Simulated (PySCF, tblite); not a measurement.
# C₄H₈ClFGeO, a solvent cluster: infrared bands, NMR shifts, interaction energy and electronic excitations, part 3 of 3

tblite 0.8.0 and PySCF 2.14.0. Atoms count from 0, parts from 1.

## (8) Excited states and response: wB97X-D/def2-SVP in acetonitrile

Job settings and geometry (Å):

```
{"job": {"kind": "uv", "xc": "wB97X-D", "basis": "def2-SVP", "nstates": 6, "ntriplets": 0, "tda": true, "solvent": "acetonitrile"}, "charge": 0, "multiplicity": 1, "parts": [{"atoms": "0-12", "charge": 0, "multiplicity": 1}, {"atoms": "13-15", "charge": 0, "multiplicity": 1}]}
F     -2.079878    -0.546633     1.602900
C     -1.035042    -0.285599     0.782412
C     -0.027806    -1.134865     0.630747
Cl     0.035807    -2.653222     1.468809
C      1.103657    -0.795344    -0.279654
Ge     0.527437     0.942666    -1.076981
C     -1.085163     1.018436     0.065346
H      2.027224    -0.725714     0.296566
H      1.248402    -1.597337    -1.003794
H      1.543109     2.020264    -0.841349
H      0.273335     0.811196    -2.546618
H     -1.066956     1.838586     0.783636
H     -2.016796     1.105348    -0.492230
O     -0.662109     3.240761    -1.963993
H     -0.770289     4.031221    -1.431407
H     -0.684697     3.504628    -2.885863
```

With the program's defaults for keys left out, this is: TDA wB97X-D/def2-SVP, vertical, IEF-PCM acetonitrile (non-equilibrium linear response), core orbitals frozen in the response.

The program printed:

```text
coarse grid: 64712 points
cycle   1  E = -2868.6693773495  dE =  4.615e-01  |g| = 8.337e-01  |ddm| = 4.166e+00
cycle   2  E = -2868.6781310975  dE = -8.754e-03  |g| = 8.540e-01  |ddm| = 1.438e+00
cycle   3  E = -2868.7960253390  dE = -1.179e-01  |g| = 6.382e-02  |ddm| = 7.186e-01
cycle   4  E = -2868.7967129294  dE = -6.876e-04  |g| = 3.295e-02  |ddm| = 8.390e-02
cycle   5  E = -2868.7969024860  dE = -1.896e-04  |g| = 7.166e-03  |ddm| = 3.811e-02
cycle   6  E = -2868.7969134302  dE = -1.094e-05  |g| = 1.826e-03  |ddm| = 1.123e-02
cycle   7  E = -2868.7969142835  dE = -8.534e-07  |g| = 5.986e-04  |ddm| = 3.343e-03
final grid: 135408 points
cycle   8  E = -2868.7963428768  dE = -2.742e-06  |g| = 1.206e-03  |ddm| = 4.651e-03
cycle   9  E = -2868.7963429547  dE = -7.786e-08  |g| = 1.136e-03  |ddm| = 2.292e-03
cycle  10  E = -2868.7963431998  dE = -2.451e-07  |g| = 1.432e-04  |ddm| = 1.080e-03
cycle  11  E = -2868.7963432047  dE = -4.888e-09  |g| = 5.707e-05  |ddm| = 2.294e-04
cycle  12  E = -2868.7963432056  dE = -9.127e-10  |g| = 1.534e-05  |ddm| = 1.022e-04
converged SCF energy = -2868.7963432056

Static polarisability (au): isotropic 105.239, principal 80.000 105.383 130.335

Singlet excitations
state   eV       nm        f      main configurations
  1   6.6661    186.0   0.00969   H->L+1 0.46, H->L+2 0.45
  2   7.3771    168.1   0.36145   H->L 0.84
  3   7.4894    165.5   0.01028   H-1->L 0.95
  4   7.7525    159.9   0.00650   H->L+2 0.46, H->L+1 0.36, H->L+3 0.10
  5   8.1798    151.6   0.00756   H->L+3 0.71
  6   8.2538    150.2   0.00043   H-2->L 0.43, H-3->L 0.38, H->L+3 0.09

== part 1 alone, relaxed ==
coarse grid: 54584 points
cycle   1  E = -2792.3755610670  dE =  4.895e-01  |g| = 6.205e-01  |ddm| = 3.926e+00
cycle   2  E = -2792.3839039039  dE = -8.343e-03  |g| = 6.429e-01  |ddm| = 1.118e+00
cycle   3  E = -2792.4466632382  dE = -6.276e-02  |g| = 5.752e-02  |ddm| = 5.500e-01
cycle   4  E = -2792.4472471061  dE = -5.839e-04  |g| = 2.954e-02  |ddm| = 7.968e-02
cycle   5  E = -2792.4473953826  dE = -1.483e-04  |g| = 5.363e-03  |ddm| = 3.314e-02
cycle   6  E = -2792.4474019680  dE = -6.585e-06  |g| = 1.294e-03  |ddm| = 1.000e-02
final grid: 113456 points
cycle   7  E = -2792.4466787872  dE = -2.720e-06  |g| = 1.379e-03  |ddm| = 4.877e-03
cycle   8  E = -2792.4466788900  dE = -1.028e-07  |g| = 1.289e-03  |ddm| = 2.471e-03
cycle   9  E = -2792.4466791687  dE = -2.786e-07  |g| = 1.245e-04  |ddm| = 1.043e-03
cycle  10  E = -2792.4466791736  dE = -4.933e-09  |g| = 6.184e-05  |ddm| = 2.405e-04
cycle  11  E = -2792.4466791748  dE = -1.240e-09  |g| = 1.754e-05  |ddm| = 1.226e-04
cycle  12  E = -2792.4466791749  dE = -9.823e-11  |g| = 3.874e-06  |ddm| = 3.549e-05
converged SCF energy = -2792.4466791749

Static polarisability (au): isotropic 97.920, principal 73.199 99.559 121.003

Singlet excitations
state   eV       nm        f      main configurations
  1   6.6802    185.6   0.00879   H->L+2 0.66, H->L+1 0.27
  2   7.3738    168.1   0.37405   H->L 0.86
  3   7.5085    165.1   0.00103   H->L+1 0.68, H->L+2 0.24
  4   7.7588    159.8   0.00061   H-1->L 0.99
  5   7.8977    157.0   0.00323   H->L+3 0.90
  6   8.2617    150.1   0.00050   H-2->L 0.94

== part 2 alone, relaxed ==
coarse grid: 2328 points
cycle   1  E = -76.2659997659  dE = -7.305e-02  |g| = 6.024e-01  |ddm| = 1.368e+00
cycle   2  E = -76.2728200538  dE = -6.820e-03  |g| = 5.821e-01  |ddm| = 6.854e-01
cycle   3  E = -76.3312609409  dE = -5.844e-02  |g| = 2.080e-02  |ddm| = 3.420e-01
cycle   4  E = -76.3313367986  dE = -7.586e-05  |g| = 2.752e-03  |ddm| = 1.134e-02
cycle   5  E = -76.3313399667  dE = -3.168e-06  |g| = 2.870e-04  |ddm| = 4.482e-03
final grid: 21952 points
cycle   6  E = -76.3459398806  dE = -1.279e-05  |g| = 3.982e-03  |ddm| = 9.863e-03
cycle   7  E = -76.3459402162  dE = -3.355e-07  |g| = 3.762e-03  |ddm| = 4.445e-03
cycle   8  E = -76.3459426831  dE = -2.467e-06  |g| = 1.655e-04  |ddm| = 2.257e-03
cycle   9  E = -76.3459426948  dE = -1.180e-08  |g| = 2.810e-05  |ddm| = 3.157e-04
cycle  10  E = -76.3459426952  dE = -3.855e-10  |g| = 5.108e-06  |ddm| = 5.942e-05
converged SCF energy = -76.3459426952

Static polarisability (au): isotropic 5.441, principal 3.299 5.390 7.634

Singlet excitations
state   eV       nm        f      main configurations
  1   8.6911    142.7   0.02135   H->L 1.00
  2  10.6813    116.1   0.00000   H->L+1 0.99
  3  10.8304    114.5   0.08829   H-1->L 0.99
  4  12.9703     95.6   0.08729   H-1->L+1 1.00
  5  14.7867     83.8   0.29067   H-2->L 1.00
  6  17.9991     68.9   0.13613   H-2->L+1 0.95
```

It took 32 s on 1 thread of AMD EPYC 9R45, shared host; peak memory 1.1 GiB.

In short: HOMO -8.51 eV, LUMO 2.56 eV; lowest singlet 6.67 eV.

## (9) Counterpoise and decomposition: B3LYP/6-31+G* Ge:def2-SVP

Settings changed since step 8:

```diff
@@ -1,2 +1,2 @@
-{"job": {"kind": "uv", "xc": "wB97X-D", "basis": "def2-SVP", "nstates": 6, "ntriplets": 0, "tda": true, "solvent": "acetonitrile"}, "charge": 0, "multiplicity": 1, "parts": [{"atoms": "0-12", "charge": 0, "multiplicity": 1}, {"atoms": "13-15", "charge": 0, "multiplicity": 1}]}
+{"job": {"kind": "inter", "xc": "B3LYP", "basis": {"default": "6-31+G*", "Ge": "def2-SVP"}, "scf": {"max_cycle": 2}}, "charge": 0, "multiplicity": 1, "parts": [{"atoms": "0-12", "charge": 0, "multiplicity": 1}, {"atoms": "13-15", "charge": 0, "multiplicity": 1}]}
 F     -2.079878    -0.546633     1.602900
```

Level: B3LYP/6-31+G* Ge:def2-SVP interaction energy, counterpoise and uncorrected, gas phase.

The program printed:

```text
part 1, own basis, geometry of the cluster
final grid: 113456 points
cycle   1  E = -2792.7675094536  dE =  3.532e-01  |g| = 6.351e-01  |ddm| = 5.617e+00
cycle   2  E = -2792.7171036101  dE =  5.041e-02  |g| = 8.393e-01  |ddm| = 2.865e+00
SCF not converged, last energy = -2792.7171036101

part 2, own basis, geometry of the cluster
final grid: 21952 points
cycle   1  E = -76.3415571205  dE =  1.739e-02  |g| = 6.415e-01  |ddm| = 1.165e+00
cycle   2  E = -76.2012713014  dE =  1.403e-01  |g| = 1.066e+00  |ddm| = 1.009e+00
SCF not converged, last energy = -76.2012713014

part 1, own basis, relaxed alone
final grid: 113456 points
cycle   1  E = -2792.7694898393  dE =  3.557e-01  |g| = 6.318e-01  |ddm| = 5.529e+00
cycle   2  E = -2792.7211016111  dE =  4.839e-02  |g| = 8.319e-01  |ddm| = 2.838e+00
SCF not converged, last energy = -2792.7211016111

part 2, own basis, relaxed alone
final grid: 21952 points
cycle   1  E = -76.3415763785  dE =  1.757e-02  |g| = 6.414e-01  |ddm| = 1.164e+00
cycle   2  E = -76.2013454770  dE =  1.402e-01  |g| = 1.066e+00  |ddm| = 1.011e+00
SCF not converged, last energy = -76.2013454770
```

Run time: 6.3 s. Hardware: 1 thread of AMD EPYC 9R45, shared host; peak memory 0.84 GiB.

Why it failed: The job runs 4 SCFs, and not all converged: the worst ends at a gradient of 1.1e+00 after 2 cycles. Cure: raise the cap on cycles. Numbers from the part that failed are no properties of the molecule.

## (10) Side by side

Energies in kcal/mol, with wall time:

```csv
run,counterpoise,BSSE,electrostatic,Pauli,orbital,dispersion,time
PBE0-D3(BJ)/def2-SVP,-2.50,3.48,-7.79,9.04,-6.08,-1.16,50 s
CAM-B3LYP-D3(BJ)/def2-SVP,-2.51,4.24,-7.93,8.59,-6.29,-1.12,32 s
```

## (11) Run by run: electronic excitations

Excitations and ground-state properties, with basis size and wall time:

```csv
run,lowest singlet (eV),brightest (eV),f,gap (eV),α (Å³),μ (D),functions,time
CAM-B3LYP/def2-SVP,6.66,7.03,0.242,9.33,12.00,5.81,174,44 s
wB97X-D/def2-SVP in acetonitrile,6.67,7.38,0.361,11.07,15.59,6.96,174,32 s
```

## (12) Outcome

What follows sums up all 3 parts.

| quantity | value |
| --- | --- |
| binding energy (GFN2-xTB) | -8.90 kcal/mol |
| strongest single infrared mode (GFN2-xTB) | 2045 cm⁻¹ |
| 13C shifts against TMS (PBE0/pcSseg-1) | 165.4, 122.7, 22.7, 18.3 ppm |
| 1H shifts against TMS (PBE0/pcSseg-1) | 4.45, 4.22, 2.23, 2.11, 1.91, 1.78, 1.30, 1.14 ppm |
| 19F shifts against CFCl3 (PBE0/pcSseg-1) | -102.0 ppm |
| 35Cl shifts against HCl (PBE0/pcSseg-1) | 204 ppm |
| 73Ge shifts against GeMe4 (PBE0/pcSseg-1) | -158 ppm |
| 17O shifts against H2O (PBE0/pcSseg-1) | 21.2 ppm |
| largest proton shift on binding | H15, +0.45 ppm |
| interaction energy, counterpoise (PBE0-D3(BJ)/def2-SVP) | -2.50 kcal/mol |
| superposition error | 3.48 kcal/mol |
| binding energy (with deformation) | -1.85 kcal/mol |
| ΔG of binding, 298 K, 1 atm (xTB thermal terms) | +7.3 kcal/mol |
| lowest singlet (CAM-B3LYP/def2-SVP) | 6.66 eV (186 nm), f = 0.006 |
| brightest single state of those computed | state 2, 7.03 eV, f = 0.242 |
| lowest triplet | 4.33 eV |
| range of the interaction energy over the runs of this table | -2.51 to -2.50 kcal/mol |
| range of the lowest singlet | 6.66 to 6.67 eV |
| runs | 8, of which 1 failed and 0 ended on unsound input |

**Reading.** At its xTB geometry the search ends with the contact Ge5···O13 (tetrel bond, 2.74 Å); 4 starts can't prove it the lowest minimum. No mode is imaginary at GFN2-xTB; the softest lies at 26 cm⁻¹. At PBE0/pcSseg-1: Shielding is most anisotropic at Cl3 (span 417 ppm, paramagnetic term -400 ppm). On binding (GIAO PBE0/pcSseg-1 NMR shielding, non-relativistic, gas phase), H15 moves most among the protons, 0.45 ppm downfield. The attractive terms split as electrostatic 52 %, orbital 40 %, dispersion 8 %, against 9.04 kcal/mol of Pauli repulsion. The terms sum to the uncorrected energy, so the orbital term holds the superposition error. With harmonic xTB thermal terms the free energy of binding in the gas phase is about +7.3 kcal/mol; soft modes make that rough. The geometry is that of tight binding, not a minimum at this level, so the binding values are rough. The basis of CAM-B3LYP/def2-SVP has no diffuse functions, so Rydberg states are missing and the high states are unreliable. The interaction energy runs from -2.51 (CAM-B3LYP-D3(BJ)/def2-SVP) to -2.50 kcal/mol (PBE0-D3(BJ)/def2-SVP). Spin-orbit coupling is left out, which matters for shieldings and couplings at and beside the heavy atoms.
